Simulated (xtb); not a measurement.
**CH10GaNSi (SMILES C[NH+]([SiH3])[GaH3-]): GFN2-xTB**

We compute a geometry optimisation of CH10GaNSi. 

The results are computed with xtb 6.7.1.

6 further runs of the same task are left out: 6 set aside as unsound or not needed.

### 1 The molecule

CH10GaNSi: 14 atoms, total charge 0, spin state singlet. As SMILES, `C[NH+]([SiH3])[GaH3-]`. All atoms were displaced at random from a relaxed shape. The run starts from this shape.

Bond lengths: C1–N2 1.583 Å, N2–Si3 1.778 Å, N2–Ga4 1.998 Å, C1–H5 1.124 Å, C1–H6 1.064 Å, C1–H7 1.048 Å, N2–H8 0.940 Å, Si3–H9 1.449 Å, Si3–H10 1.493 Å, Si3–H11 1.486 Å, Ga4–H12 1.560 Å, Ga4–H13 1.545 Å, Ga4–H14 1.512 Å. Some angles: C1–N2–Si3 113.9°, C1–N2–Ga4 104.8°, Si3–N2–Ga4 113.1°, C1–N2–H8 101.5°, Si3–N2–H8 112.9°, Ga4–N2–H8 109.8°, N2–C1–H5 110.4°, N2–C1–H6 103.1°, N2–C1–H7 106.9°, N2–Si3–H9 106.6°.

### 2 A structure relaxation at GFN2-xTB

File xcontrol:

```
$chrg 0
$spin 0
$end
```

File struc.tmol:

```
$coord
     -1.674675291643      2.300250227939     -0.773105854846  c
     -0.594659016897     -0.032937926352      0.756797518390  n
      2.455547920861      0.491404381448      2.063391955479  si
     -0.684439905078     -2.911236478553     -1.686297107310  ga
     -1.606021541536      4.060378934938      0.414605911743  h
     -0.231170196825      2.667253938603     -2.123579732548  h
     -3.486790364331      1.793728037495     -1.393956475830  h
     -1.848416711541     -0.256568115940      1.994416951930  h
      2.324344236028      2.863180743204      3.425563237893  h
      4.179752934231      0.829722049539     -0.144450664966  h
      2.781601266404     -1.668628168045      3.827526881862  h
      0.536360965953     -5.014085915515     -0.018387035193  h
      1.021699326540     -2.020816425891     -3.882291144954  h
     -3.406760462953     -3.277994524821     -2.469531894183  h
$end
```

Run with:

```sh
$ xtb struc.tmol --input xcontrol -o tight --gfn 2 > out.txt 2> xtb.err
```

Standard output:

```text
* xtb version 6.7.1
[...]
          :  # basis functions                  38          :
[...]
          :  # electrons                        26          :
[...]
          :  Hamiltonian                  GFN2-xTB          :
[...]
          :  net charge                          0          :
          :  unpaired electrons                  0          :
[...]
   *** convergence criteria satisfied after 15 iterations ***
[...]
   *** GEOMETRY OPTIMIZATION CONVERGED AFTER 12 ITERATIONS ***
[...]
   *** convergence criteria satisfied after 3 iterations ***
[...]
         ::                     SUMMARY                     ::
         :::::::::::::::::::::::::::::::::::::::::::::::::::::
         :: total energy             -13.102701401083 Eh    ::
         :: gradient norm              0.000217034282 Eh/a0 ::
         :: HOMO-LUMO gap              4.348270922340 eV    ::
         ::.................................................::
         :: SCC energy               -13.232452612003 Eh    ::
         :: -> isotropic ES            0.041038628777 Eh    ::
         :: -> anisotropic ES          0.004204438580 Eh    ::
         :: -> anisotropic XC          0.002811563444 Eh    ::
         :: -> dispersion             -0.009446645817 Eh    ::
         :: repulsion energy           0.129751210919 Eh    ::
         :: add. restraining           0.000000000000 Eh    ::
         :: total charge               0.000000000000 e     ::
         :::::::::::::::::::::::::::::::::::::::::::::::::::::
[...]
        13        2.0000           -0.3989544             -10.8561 (HOMO)
        14                         -0.2391584              -6.5078 (LUMO)
[...]
     #   Z          covCN         q      C6AA      α(0)
     1   6 c        3.772    -0.019    20.945     6.521
     2   7 n        3.341    -0.250    26.497     7.645
     3  14 si       3.735     0.520    96.522    18.807
     4  31 ga       3.639    -0.139   222.468    33.449
     5   1 h        0.924     0.034     2.526     2.486
     6   1 h        0.924     0.064     2.152     2.294
     7   1 h        0.924     0.071     2.076     2.253
     8   1 h        0.861     0.168     1.284     1.775
     9   1 h        0.917    -0.069     4.592     3.352
    10   1 h        0.919    -0.026     3.560     2.951
    11   1 h        0.920    -0.040     3.863     3.074
    12   1 h        0.908    -0.105     5.744     3.749
    13   1 h        0.908    -0.109     5.895     3.798
    14   1 h        0.907    -0.100     5.580     3.695
[...]
     #   Z sym  total        # sym  WBO       # sym  WBO       # sym  WBO
 ---------------------------------------------------------------------------
     1   6 c    3.970 --     2 n    1.010     5 h    0.983     6 h    0.974
                             7 h    0.963
     2   7 n    3.462 --     1 c    1.010     8 h    0.941     3 si   0.816
                             4 ga   0.539
     3  14 si   3.516 --     9 h    0.890    11 h    0.884    10 h    0.884
                             2 n    0.816
     4  31 ga   3.272 --    12 h    0.854    13 h    0.854    14 h    0.848
                             2 n    0.539
     5   1 h    0.999 --     1 c    0.983
     6   1 h    0.996 --     1 c    0.974
     7   1 h    0.995 --     1 c    0.963
     8   1 h    0.972 --     2 n    0.941
     9   1 h    0.995 --     3 si   0.890
[...]
molecular dipole:
                 x           y           z       tot (Debye)
 q only:        0.730       1.926       1.542
   full:        0.316       1.834       1.451       5.999
molecular quadrupole (traceless):
[...]
          | TOTAL ENERGY              -13.102701401083 Eh   |
          | GRADIENT NORM               0.000217034282 Eh/α |
          | HOMO-LUMO GAP               4.348270922340 eV   |
           -------------------------------------------------
[...]
```

Standard error:

```text
normal termination of xtb
```

It took 0.76 s on 1 thread of Intel Xeon at 2.50GHz (Skylake/Cascade Lake), shared host.

The path in brief:

| step | energy from the first frame kept (eV) |
| --- | --- |
| 0 | 0.0000 |
| 1 | -0.4424 |
| 2 | -0.5422 |
| 3 | -0.5475 |
| 4 | -0.5499 |
| 5 | -0.5506 |
| 6 | -0.5510 |
| 7 | -0.5511 |
| 8 | -0.5512 |
| 9 | -0.5512 |
| 10 | -0.5512 |
| 11 | -0.5512 |

After the run. Bond lengths: C1–N2 1.463 Å, N2–Si3 1.788 Å, N2–Ga4 2.093 Å, C1–H5 1.093 Å, C1–H6 1.091 Å, C1–H7 1.093 Å, N2–H8 1.019 Å, Si3–H9 1.469 Å, Si3–H10 1.459 Å, Si3–H11 1.459 Å, Ga4–H12 1.542 Å, Ga4–H13 1.540 Å, Ga4–H14 1.544 Å. Some angles: C1–N2–Si3 115.1°, C1–N2–Ga4 106.7°, Si3–N2–Ga4 111.0°, C1–N2–H8 108.2°, Si3–N2–H8 109.7°, Ga4–N2–H8 105.7°, N2–C1–H5 112.2°, N2–C1–H6 108.6°, N2–C1–H7 109.8°, N2–Si3–H9 104.2°.

### 3 Summary of results

Level: GFN2-xTB.

| quantity | value |
| --- | --- |
| total energy at the end | -13.10270 Eh |
| dipole moment | 6.00 D |
| HOMO energy | -10.86 eV |
| LUMO energy | -6.51 eV |
| HOMO–LUMO gap | 4.35 eV |
| dispersion energy | -24.80 kJ/mol |
| mean polarisability (D4 model) | 95.8 bohr³ |

What this shows: At the final geometry: Bond lengths: C1–N2 1.463 Å, N2–Si3 1.788 Å, N2–Ga4 2.093 Å, C1–H5 1.093 Å, C1–H6 1.091 Å, C1–H7 1.093 Å, N2–H8 1.019 Å, Si3–H9 1.469 Å, Si3–H10 1.459 Å, Si3–H11 1.459 Å, Ga4–H12 1.542 Å, Ga4–H13 1.540 Å, Ga4–H14 1.544 Å. Some angles: C1–N2–Si3 115.1°, C1–N2–Ga4 106.7°, Si3–N2–Ga4 111.0°, C1–N2–H8 108.2°, Si3–N2–H8 109.7°, Ga4–N2–H8 105.7°, N2–C1–H5 112.2°, N2–C1–H6 108.6°, N2–C1–H7 109.8°, N2–Si3–H9 104.2°. The optimisation took 12 steps and changed the energy by -0.551 eV.
